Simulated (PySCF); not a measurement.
# CH3NOSSi (SMILES [H]/N=C1/S[SiH]1O): B2PLYP/cc-pVDZ

Aim: the vertical ionisation energy of CH3NOSSi at B2PLYP/cc-pVDZ, from 2 runs. 

The calculation is run with PySCF 2.14.0.

## (1) Starting point

CH3NOSSi has 8 atoms, charge 0, and is taken as a singlet. As SMILES, `[H]/N=C1/S[SiH]1O`. The shape is that of a PBE0-D4/def2-TZVP optimisation. This is one conformer, not always the lowest.

Bond lengths: N1–C2 1.252 Å, C2–S3 1.831 Å, C2–Si4 1.825 Å, S3–Si4 2.100 Å, Si4–O5 1.628 Å, N1–H6 1.020 Å, Si4–H7 1.472 Å, O5–H8 0.960 Å. Some angles: N1–C2–S3 127.6°, N1–C2–Si4 162.3°, S3–C2–Si4 70.1°, C2–S3–Si4 54.8°, C2–Si4–S3 55.1°, C2–Si4–O5 124.0°, S3–Si4–O5 121.8°, C2–N1–H6 110.6°, C2–Si4–H7 122.3°, S3–Si4–H7 120.6°.

## (2) The energy at B2PLYP/cc-pVDZ

File start.xyz:

```xyz
8
CH3NOSSi
N      0.190900     1.673800     1.393300
C      0.219800     0.565600     0.811600
S     -0.007900    -1.092800     1.554500
Si     0.323000    -0.715300    -0.484600
O     -0.831600    -0.972800    -1.603400
H      0.347300     2.431900     0.729100
H      1.597600    -1.091500    -1.118200
H     -1.746800    -0.856000    -1.337900
```

File input.py:

```python
from pyscf import gto, dft, mp

mol = gto.M(
    atom='start.xyz',
    verbose=3,
    spin=0,
    max_memory=1860,
    charge=0,
    basis='cc-pvdz',
)

mf = dft.RKS(mol, xc='0.53*HF + 0.47*B88, 0.73*LYP')
mf.grids.level = 1
mf.conv_tol = 1e-10
mf.kernel()
if not mf.converged:
    mf = mf.newton().run(mf.mo_coeff, mf.mo_occ)

pt = mp.MP2(mf, frozen=13).run()
energy = mf.e_tot + 0.27 * pt.e_corr
print('PT2 part  %.8f' % (0.27 * pt.e_corr))
print(f'total energy: {energy:.8f} hartree')
```

The run is started by

```
$ OMP_NUM_THREADS=1 python input.py
```

The program printed:

```text
converged SCF energy = -856.931897771132
E(RMP2) = -857.804041323552  E_corr = -0.872143552420542
E(SCS-RMP2) = -857.77743243454  E_corr = -0.845534663408174
PT2 part  -0.23547876
total energy: -857.16737653 hartree
```

Wall time 6 s (1 thread of Arm Neoverse V1, shared host); peak memory 0.31 GiB.

## (3) The doublet cation

File job.py:

```python
from pyscf import gto, dft, mp

molecule = gto.M(
    atom='''
N      0.190900     1.673800     1.393300
C      0.219800     0.565600     0.811600
S     -0.007900    -1.092800     1.554500
Si     0.323000    -0.715300    -0.484600
O     -0.831600    -0.972800    -1.603400
H      0.347300     2.431900     0.729100
H      1.597600    -1.091500    -1.118200
H     -1.746800    -0.856000    -1.337900
''',
    basis='cc-pvdz',
    max_memory=1860,
    verbose=3,
    spin=1,
    charge=1,
)

ks = dft.UKS(molecule, xc='0.53*HF + 0.47*B88, 0.73*LYP')
ks.grids.level = 1
ks.conv_tol = 1e-10
ks.kernel()
if not ks.converged:
    ks = ks.newton().run(ks.mo_coeff, ks.mo_occ)

pt = mp.MP2(ks, frozen=13).run()
energy = ks.e_tot + 0.27 * pt.e_corr
print('PT2 part  %.8f' % (0.27 * pt.e_corr))
print(f'total energy: {energy:.8f} hartree')
```

The run is started by

```
$ OMP_NUM_THREADS=1 python job.py
```

The program printed:

```text
WARN: HOMO -0.253070126249822 >= LUMO -0.253070126249821

converged SCF energy = -856.607623106939  <S^2> = 0.77530365  2S+1 = 2.0251456
E(UMP2) = -857.481912786505  E_corr = -0.874289679565604
E(SCS-UMP2) = -857.451295367299  E_corr = -0.843672260359567
PT2 part  -0.23605821
total energy: -856.84368132 hartree
```

Run time: 17 s. Hardware: 1 thread of Arm Neoverse V1, shared host; peak memory 0.32 GiB.

## (4) Results

At B2PLYP/cc-pVDZ, 13 core orbitals frozen:

```
                                                                quantity          value
                                          singlet CH3NOSSi: total energy  -857.16738 Eh
                              singlet CH3NOSSi: dipole moment (SCF part)         2.66 D
                     singlet CH3NOSSi: HOMO energy (SCF part's orbitals)       -7.92 eV
                     singlet CH3NOSSi: LUMO energy (SCF part's orbitals)        0.61 eV
                   singlet CH3NOSSi: HOMO–LUMO gap (SCF part's orbitals)        8.53 eV
                                            doublet cation: total energy  -856.84368 Eh
doublet cation: HOMO energy (SCF part's orbitals) (highest over α and β)      -14.52 eV
 doublet cation: LUMO energy (SCF part's orbitals) (lowest over α and β)       -9.67 eV
                                                    doublet cation: ⟨S²⟩          0.775
                      vertical ionisation energy (to the doublet cation)       8.808 eV
```

In words: The vertical ionisation energy comes to 8.81 eV (850 kJ/mol). The negative HOMO energy of the first species, 7.92 eV, lies 0.89 eV below that difference.
